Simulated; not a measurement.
**Pa⁺ in [Hg] 5f2 6p5.75 7s2 7p0.25: an all-electron calculation**

Aim: the levels, the sizes of the orbitals and the parts of the energy of the protactinium ion Pa+.

The numbers are computed with a radial shooting solver on a logarithmic mesh, Libxc functionals (Dirac Kohn-Sham, Wu-Cohen GGA, spin-unpolarised, spherical densities, point nucleus; open shells are shared between the two j in proportion to 2j + 1), except any that are marked as measured or tabulated.

## (1) What is computed

```
element       : protactinium (Z = 91)
charge        : +1
electrons     : 90
configuration : [Hg] 5f2 6p5.75 7s2 7p0.25
```

In the logs a row gives level, spin channel, occupation and eigenvalue; Etot, Ekin, Encl (electron-nucleus), Eh (Hartree) and Exc are energies, all in hartree; err is the last residual, it the number of iterations.

## (2) Self-consistent calculation

Input:

```text
Z 91
configuration [Hg] 5f2 6p5.75 7s2 7p0.25 6d0 6f0
relativity Dirac
functional wc,pbe
spin unpolarised
j_filling average
nucleus point
c 137.035999084
```

Started as:

```bash
$ python run_ks.py task.json out
```

All runs below come from this command, one after another.

The log of the run:

```text
1s1/2   1   2.0000       -4145.09741825
2s1/2   1   2.0000        -771.12691255
2p1/2   1   2.0000        -743.21084530
2p3/2   1   4.0000        -609.89022786
3s1/2   1   2.0000        -194.11297225
3p1/2   1   2.0000        -181.45597719
3p3/2   1   4.0000        -150.82772386
3d3/2   1   4.0000        -130.74898573
3d5/2   1   6.0000        -124.50261923
4s1/2   1   2.0000         -49.30541789
4p1/2   1   2.0000         -43.62862753
4p3/2   1   4.0000         -35.68799589
4d3/2   1   4.0000         -26.63625867
4d5/2   1   6.0000         -25.17261010
4f5/2   1   6.0000         -13.28752501
4f7/2   1   8.0000         -12.91027628
5s1/2   1   2.0000         -11.09314357
5p1/2   1   2.0000          -8.91287415
5p3/2   1   4.0000          -7.06276728
5d3/2   1   4.0000          -3.88120437
5d5/2   1   6.0000          -3.60876474
5f5/2   1   0.8571          -0.40366198
5f7/2   1   1.1429          -0.37668045
6s1/2   1   2.0000          -1.98304278
6p1/2   1   1.9167          -1.35576799
6p3/2   1   3.8333          -1.04780393
7s1/2   1   2.0000          -0.37809873
7p1/2   1   0.0833          -0.25091336
7p3/2   1   0.1667          -0.21158426
6d3/2   1   0.0000          -0.35813633
6d5/2   1   0.0000          -0.33522399
6f5/2   1   0.0000          -0.04946311
6f7/2   1   0.0000          -0.04908417
Etot -27299.961979883523
Ekin 33306.05470952854
Encl -70315.1494995791
Eh 10176.34940895551
Exc -467.2165987884683
err 1.6954377004013274e-08
it 15
```

Residual by iteration: 1.5e+01, 8.0e+00, 1.2e+00, 1.1e-01, 1.4e-01, 6.4e-02, 2.9e-03, 6.0e-04, 2.1e-05, 3.4e-06, 5.0e-06, 6.9e-07, 4.6e-08, 1.7e-08, 1.7e-08.

## (3) Shells

From the orbitals of this run (lengths in bohr):

```tsv
level	occupation	energy (eV)	<r>	outermost maximum (interpolated)	90 % within	nodes
1s1/2	2	-112794	0.01386	0.00827	0.0256	0
2s1/2	2	-20983	0.05745	0.0493	0.0908	1
2p1/2	2	-20224	0.04660	0.0353	0.0788	0
2p3/2	4	-16596.0	0.05670	0.0441	0.0922	0
3s1/2	2	-5282.1	0.1495	0.139	0.221	2
3p1/2	2	-4937.7	0.1406	0.129	0.213	1
3p3/2	4	-4104.2	0.1588	0.146	0.238	1
3d3/2	4	-3557.9	0.1370	0.113	0.213	0
3d5/2	6	-3387.9	0.1424	0.117	0.220	0
4s1/2	2	-1341.7	0.3256	0.310	0.467	3
4p1/2	2	-1187.2	0.3242	0.306	0.470	2
4p3/2	4	-971.12	0.3606	0.340	0.521	2
4d3/2	4	-724.81	0.3579	0.328	0.531	1
4d5/2	6	-684.98	0.3689	0.338	0.546	1
4f5/2	6	-361.57	0.3597	0.289	0.559	0
4f7/2	8	-351.31	0.3652	0.293	0.567	0
5s1/2	2	-301.86	0.6825	0.647	0.964	4
5p1/2	2	-242.53	0.7115	0.667	1.01	3
5p3/2	4	-192.19	0.7910	0.739	1.13	3
5d3/2	4	-105.61	0.8915	0.803	1.30	2
5d5/2	6	-98.199	0.9200	0.827	1.34	2
6s1/2	2	-53.961	1.506	1.38	2.14	5
6p1/2	1.91667	-36.892	1.683	1.51	2.42	4
6p3/2	3.83333	-28.512	1.909	1.70	2.75	4
5f5/2	0.857143	-10.984	1.513	1.10	2.46	1
7s1/2	2	-10.289	3.688	3.33	5.25	6
5f7/2	1.14286	-10.250	1.557	1.12	2.54	1
6d3/2	0	-9.745	2.805	2.29	4.23	3
6d5/2	0	-9.122	2.925	2.39	4.41	3
7p1/2	0.0833333	-6.828	4.417	3.95	6.35	5
7p3/2	0.166667	-5.758	4.941	4.40	7.11	5
```

Radial density 4πr²ρ:

```tsv
r (bohr)	4πr²ρ (e/bohr)
0.000646	12.20
0.00105	23.48
0.00172	43.10
0.00279	73.32
0.00459	111.0
0.00747	137.9
0.0122	134.4
0.0198	123.8
0.0323	160.0
0.0526	166.3
0.0858	146.1
0.140	159.1
0.228	105.6
0.371	100.2
0.604	39.82
0.984	21.88
1.60	8.662
2.61	2.261
4.25	0.6755
6.93	0.05340
```

Radial Coulomb (F) and exchange (G) integrals, eV:

```tsv
integral	shells	value
F0	7p3/2, 7p3/2	4.959
F2	7p3/2, 7p3/2	2.734
F0	7p3/2, 7p1/2	5.220
F2	7p3/2, 7p1/2	2.838
G0	7p3/2, 7p1/2	4.933
G2	7p3/2, 7p1/2	2.752
F0	7p3/2, 5f7/2	6.323
F2	7p3/2, 5f7/2	1.302
G2	7p3/2, 5f7/2	0.370
G4	7p3/2, 5f7/2	0.331
```

X-ray form factor f at sin θ/λ (1/Å): 0.05: 88.46, 0.15: 80.44, 0.25: 71.89, 0.4: 60.79, 0.6: 49.69, 1: 34.94, 1.5: 23.91.

## (4) Results

| quantity | value |
| --- | --- |
| total energy | -27299.9620 hartree |
| exchange-correlation share of it | 1.71 % |
| −T/E | 1.2200 |
| highest occupied level | 7p3/2, -5.758 eV |
| most extended occupied level | 7p3/2, <r> = 4.94 bohr |
| radius at density 0.001 e/bohr³ | 5.12 bohr |
| maxima of the radial density | 4 |

**Reading.** 7 principal shells are occupied and 4 maxima appear in the radial density; where shells overlap, one shows as a shoulder or not at all. Relativity lifts −T/E to 1.220. This is not the tabulated ground configuration, so its levels and sizes aren't those of the ground state, and no measured value stands beside it.

Timing: the run behind this took 0.25 s on one thread (processor not recorded).
